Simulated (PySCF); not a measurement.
# C₅H₆FNS+ (doublet): open-shell or spin-flip excitations

Aim: compute the open-shell or spin-flip excitations of C₅H₆FNS+ (doublet) (`FCCc1ccsn1`).

Computed with PySCF 2.14.0 and routines of our own; the level stands in each step. Atoms count from 0.

## 1. The starting structure

14 atoms, charge 1, multiplicity 2; geometry from: GFN2-xTB.

## 2. Open-shell or spin-flip excitations: unrestricted TDDFT PBE0/def2-SVPD

What the job is given:

```
{"job": {"kind": "uabs", "xc": "PBE0", "basis": "def2-SVPD", "nstates": 10, "tda": false}, "charge": 1, "multiplicity": 2}
F     -1.688139     0.112585    -1.260693
C     -1.987001     0.289567     0.047690
C     -0.981673    -0.528905     0.920193
C      0.367601     0.003446     0.718569
C      1.361946    -0.532599    -0.182954
C      2.511383     0.164016    -0.082582
S      2.275857     1.484269     1.063112
N      0.774132     1.086563     1.375057
H     -1.928737     1.358381     0.272622
H     -2.993113    -0.107798     0.217491
H     -1.302382    -0.387368     1.954017
H     -1.043758    -1.576219     0.622773
H      1.192550    -1.390096    -0.808724
H      3.440656     0.023686    -0.598711
```

Method: unrestricted TDDFT PBE0/def2-SVPD, vertical, gas phase, core orbitals frozen in the response.

On the command line:

```bash
$ OMP_NUM_THREADS=1 python excited_run.py task.json out
```

The driver reads the jobs from task.json and runs them one after another.

What it wrote:

```text
coarse grid: 12928 points
cycle   1  E = -745.5340920652  dE =  1.648e+00  |g| = 3.905e-01  |ddm| = 4.673e+00
cycle   2  E = -745.2960959791  dE =  2.380e-01  |g| = 8.011e-01  |ddm| = 1.742e+00
cycle   3  E = -745.5949155247  dE = -2.988e-01  |g| = 1.591e-01  |ddm| = 1.182e+00
cycle   4  E = -745.6051562008  dE = -1.024e-02  |g| = 4.736e-02  |ddm| = 2.502e-01
cycle   5  E = -745.6059354228  dE = -7.792e-04  |g| = 3.006e-02  |ddm| = 1.061e-01
cycle   6  E = -745.6063310540  dE = -3.956e-04  |g| = 1.077e-02  |ddm| = 6.054e-02
cycle   7  E = -745.6063949259  dE = -6.387e-05  |g| = 4.709e-03  |ddm| = 2.791e-02
cycle   8  E = -745.6064094083  dE = -1.448e-05  |g| = 2.553e-03  |ddm| = 1.363e-02
cycle   9  E = -745.6064164593  dE = -7.051e-06  |g| = 1.344e-03  |ddm| = 7.770e-03
final grid: 122616 points
cycle  10  E = -745.6892195354  dE = -3.201e-05  |g| = 6.570e-03  |ddm| = 8.165e-02
cycle  11  E = -745.6891816279  dE =  3.791e-05  |g| = 1.131e-02  |ddm| = 2.591e-02
cycle  12  E = -745.6892427004  dE = -6.107e-05  |g| = 1.749e-03  |ddm| = 1.720e-02
cycle  13  E = -745.6892446017  dE = -1.901e-06  |g| = 6.405e-04  |ddm| = 3.739e-03
cycle  14  E = -745.6892454999  dE = -8.982e-07  |g| = 4.677e-04  |ddm| = 2.467e-03
cycle  15  E = -745.6892463674  dE = -8.675e-07  |g| = 2.910e-04  |ddm| = 3.132e-03
cycle  16  E = -745.6892470714  dE = -7.040e-07  |g| = 1.721e-04  |ddm| = 4.443e-03
cycle  17  E = -745.6892471954  dE = -1.240e-07  |g| = 7.143e-05  |ddm| = 1.879e-03
cycle  18  E = -745.6892472179  dE = -2.248e-08  |g| = 5.773e-05  |ddm| = 6.888e-04
cycle  19  E = -745.6892472250  dE = -7.075e-09  |g| = 3.006e-05  |ddm| = 4.428e-04
cycle  20  E = -745.6892472271  dE = -2.181e-09  |g| = 9.051e-06  |ddm| = 2.315e-04
cycle  21  E = -745.6892472273  dE = -1.532e-10  |g| = 7.300e-06  |ddm| = 8.853e-05
converged SCF energy = -745.6892472273

Static polarisability (au): isotropic 85.796, principal 55.089 71.432 130.869

<S^2> of the reference = 0.7586 (exact 0.7500)

Excitations
state   eV       nm        f      <S^2>   main configurations
  1   0.8902   1392.8   0.00032   0.815   Hb->Lb 0.97
  2   1.2562    987.0   0.00085   0.772   H-1b->Lb 0.40, H-3b->Lb 0.35, H-2b->Lb 0.24
  3   1.9406    638.9   0.00064   0.770   H-2b->Lb 0.52, H-1b->Lb 0.44
  4   2.2717    545.8   0.07740   0.777   H-3b->Lb 0.62, H-2b->Lb 0.23, H-1b->Lb 0.13
  5   3.1374    395.2   0.00284   0.773   H-4b->Lb 0.56, H-5b->Lb 0.40
  6   3.5895    345.4   0.00274   0.824   H-5b->Lb 0.56, H-4b->Lb 0.39
  7   3.8600    321.2   0.00627   2.113   H-1a->La 0.37, Hb->L+1b 0.19, H-6b->Lb 0.12, H-7b->Lb 0.11
  8   4.4106    281.1   0.00223   1.032   H-6b->Lb 0.67, Ha->La 0.14
  9   4.4762    277.0   0.00475   0.936   H-7b->Lb 0.62, Ha->La 0.23
 10   4.8045    258.1   0.00121   2.381   H-3a->La 0.69, H-2a->La 0.08
```

It took 2 min on 1 thread of Arm Neoverse V1, shared host; peak memory 0.78 GiB.

From this job:

| quantity | value |
| --- | --- |
| ⟨S²⟩ | 0.759 |

Löwdin spin populations:

F0 0.02; C1 0.06; C2 0.04; C3 0.22; C4 0.07; C5 0.04; S6 0.43; N7 0.10; H8 0.00; H9 0.01; H10 0.01; H11 0.00; H12 0.00; H13 0.00

With diffuse functions Löwdin's scheme smears the spin, so small populations can have the wrong sign.

The fields below are evaluated on a grid from the run's orbitals.

ELF in a plane through or near 5 of the atoms.

Ten even steps from ' ' (0.00) to '@' (1.00):
```
                                                        
                                                        
            ::====..      ..                            
          --**%%##==    --**==                          
          **%%@@@@##--==%%@@##::                        
          ++%%@@::::**##%%@@%%..                        
          --##**--..##**++##++                          
          ..==##==--****==##::                          
            --##%%++..--##++++--====::::==**==          
        ..==++++==++..====::%%**##%%++##@@@@@@..        
      ..##@@@@++..%%==++@@****++##%%**%%@@@@@@--        
      ::%%@@@@##**%%..++**==..::------**@@@@@@..        
        **@@##--::++**####::          ..==##++          
        ..--..    **@@@@@@==                            
                  ##@@@@@@**                            
                  **@@@@@@==                            
                    --++::                              
                                                        
                                                        
                                                        
```
The map spans 12.2 Å across and 8.7 Å up, centred on the molecule. Atoms in the plane (x, y in Å): C3 (-0.3, 0.3), C4 (-1.4, -0.7), C5 (-2.5, -0.1), N7 (-0.7, 1.5), H12 (-1.2, -1.8).

On the surface of density 0.002 e/bohr³ the electrostatic potential runs from 2.37 V near F0 to 6.05 V near H13.

The spin density lies nearest to S6 44 %; C3 23 %; N7 8 %; C4 6 %.

## 3. Open-shell or spin-flip excitations: unrestricted TDDFT PBE0/def2-SVPD in acetonitrile

Settings changed since step 2:

```diff
@@ -1,2 +1,2 @@
-{"job": {"kind": "uabs", "xc": "PBE0", "basis": "def2-SVPD", "nstates": 10, "tda": false}, "charge": 1, "multiplicity": 2}
+{"job": {"kind": "uabs", "xc": "PBE0", "basis": "def2-SVPD", "nstates": 10, "tda": false, "solvent": "acetonitrile", "pol": false}, "charge": 1, "multiplicity": 2}
 F     -1.688139     0.112585    -1.260693
```

Level: unrestricted TDDFT PBE0/def2-SVPD, vertical, IEF-PCM acetonitrile (non-equilibrium linear response), core orbitals frozen in the response.

What it wrote:

```text
coarse grid: 12928 points
cycle   1  E = -745.6312979171  dE =  1.551e+00  |g| = 3.731e-01  |ddm| = 4.681e+00
cycle   2  E = -745.5874234991  dE =  4.387e-02  |g| = 5.141e-01  |ddm| = 1.550e+00
cycle   3  E = -745.6924901160  dE = -1.051e-01  |g| = 7.422e-02  |ddm| = 7.693e-01
cycle   4  E = -745.6943314104  dE = -1.841e-03  |g| = 2.830e-02  |ddm| = 1.455e-01
cycle   5  E = -745.6947058822  dE = -3.745e-04  |g| = 1.682e-02  |ddm| = 8.356e-02
cycle   6  E = -745.6948585062  dE = -1.526e-04  |g| = 4.425e-03  |ddm| = 3.354e-02
cycle   7  E = -745.6948879672  dE = -2.946e-05  |g| = 2.561e-03  |ddm| = 1.621e-02
cycle   8  E = -745.6949036355  dE = -1.567e-05  |g| = 1.363e-03  |ddm| = 1.273e-02
cycle   9  E = -745.6949116172  dE = -7.982e-06  |g| = 8.849e-04  |ddm| = 9.541e-03
final grid: 122616 points
cycle  10  E = -745.7777111234  dE = -3.062e-05  |g| = 7.155e-03  |ddm| = 8.200e-02
cycle  11  E = -745.7776798193  dE =  3.130e-05  |g| = 1.112e-02  |ddm| = 2.932e-02
cycle  12  E = -745.7777401049  dE = -6.029e-05  |g| = 1.476e-03  |ddm| = 1.795e-02
cycle  13  E = -745.7777417124  dE = -1.608e-06  |g| = 6.227e-04  |ddm| = 3.305e-03
cycle  14  E = -745.7777428657  dE = -1.153e-06  |g| = 4.377e-04  |ddm| = 2.877e-03
cycle  15  E = -745.7777439844  dE = -1.119e-06  |g| = 2.979e-04  |ddm| = 3.824e-03
cycle  16  E = -745.7777448144  dE = -8.300e-07  |g| = 1.173e-04  |ddm| = 5.432e-03
cycle  17  E = -745.7777448956  dE = -8.114e-08  |g| = 8.791e-05  |ddm| = 1.288e-03
cycle  18  E = -745.7777449266  dE = -3.109e-08  |g| = 4.804e-05  |ddm| = 9.915e-04
cycle  19  E = -745.7777449348  dE = -8.164e-09  |g| = 2.738e-05  |ddm| = 3.655e-04
cycle  20  E = -745.7777449369  dE = -2.121e-09  |g| = 9.785e-06  |ddm| = 2.695e-04
cycle  21  E = -745.7777449372  dE = -2.517e-10  |g| = 7.439e-06  |ddm| = 6.075e-05
converged SCF energy = -745.7777449372

<S^2> of the reference = 0.7597 (exact 0.7500)

Excitations
state   eV       nm        f      <S^2>   main configurations
  1   0.8889   1394.8   0.00024   0.820   Hb->Lb 0.99
  2   1.3966    887.8   0.00084   0.771   H-1b->Lb 0.93
  3   2.4224    511.8   0.00310   0.773   H-2b->Lb 0.89
  4   2.6149    474.1   0.08568   0.786   H-3b->Lb 0.86
  5   3.1817    389.7   0.00669   0.777   H-4b->Lb 0.93
  6   3.6794    337.0   0.00440   0.891   H-5b->Lb 0.90
  7   3.8904    318.7   0.00490   2.120   H-1a->La 0.33, Hb->L+1b 0.20, Ha->La 0.11, H-6b->Lb 0.11
  8   4.4492    278.7   0.00502   1.077   H-6b->Lb 0.42, Ha->La 0.34, Hb->L+1b 0.08
  9   4.6061    269.2   0.00695   0.821   H-7b->Lb 0.58, H-6b->Lb 0.30
 10   4.9054    252.8   0.00149   2.356   H-2a->La 0.76, H-1b->L+1b 0.10
```

Run time: 94 s. Hardware: 1 thread of Arm Neoverse V1, shared host; peak memory 0.83 GiB.

In short:

```
quantity  value
    ⟨S²⟩  0.760
```

## 4. Open-shell or spin-flip excitations (C₅H₆FNS (+2) (doublet)): PBE0/def2-SVPD

Settings changed since step 3:

```diff
@@ -1,2 +1,2 @@
-{"job": {"kind": "uabs", "xc": "PBE0", "basis": "def2-SVPD", "nstates": 10, "tda": false, "solvent": "acetonitrile", "pol": false}, "charge": 1, "multiplicity": 2}
+{"job": {"kind": "uabs", "xc": "PBE0", "basis": "def2-SVPD", "nstates": 2, "tda": false, "scf": {"max_cycle": 50}}, "charge": 2, "multiplicity": 2}
 F     -1.688139     0.112585    -1.260693
```

With the program's defaults for keys left out, this is: PBE0/def2-SVPD.

What it wrote:

```text
RuntimeError: Electron number 66 and spin 1 are not consistent
Note mol.spin = 2S = Nalpha - Nbeta, not 2S+1
```

Hardware: 1 thread of Arm Neoverse V1, shared host.

Why it failed: Charge and multiplicity don't fit the number of electrons: an even count needs an odd multiplicity, and the reverse. The remedy is to mend the charge or the multiplicity.

## 5. What came out

```
                                                                                                         quantity                               value
                lowest and brightest state of nearly pure spin, of 10 (step 2, unrestricted TDDFT PBE0/def2-SVPD)         0.89 eV; 2.27 eV, f = 0.077
lowest and brightest state of nearly pure spin, of 10 (step 3, unrestricted TDDFT PBE0/def2-SVPD in acetonitrile)         0.89 eV; 2.61 eV, f = 0.086
                                                                                                             runs  1 failed, 0 ended on unsound input
```

**Reading.** States whose ⟨S²⟩ lies well above the reference's are mixtures of spin states, an artefact of the unrestricted response, and are left out of the summary. The lowest state of nearly pure spin stays at 0.89 eV over the runs.
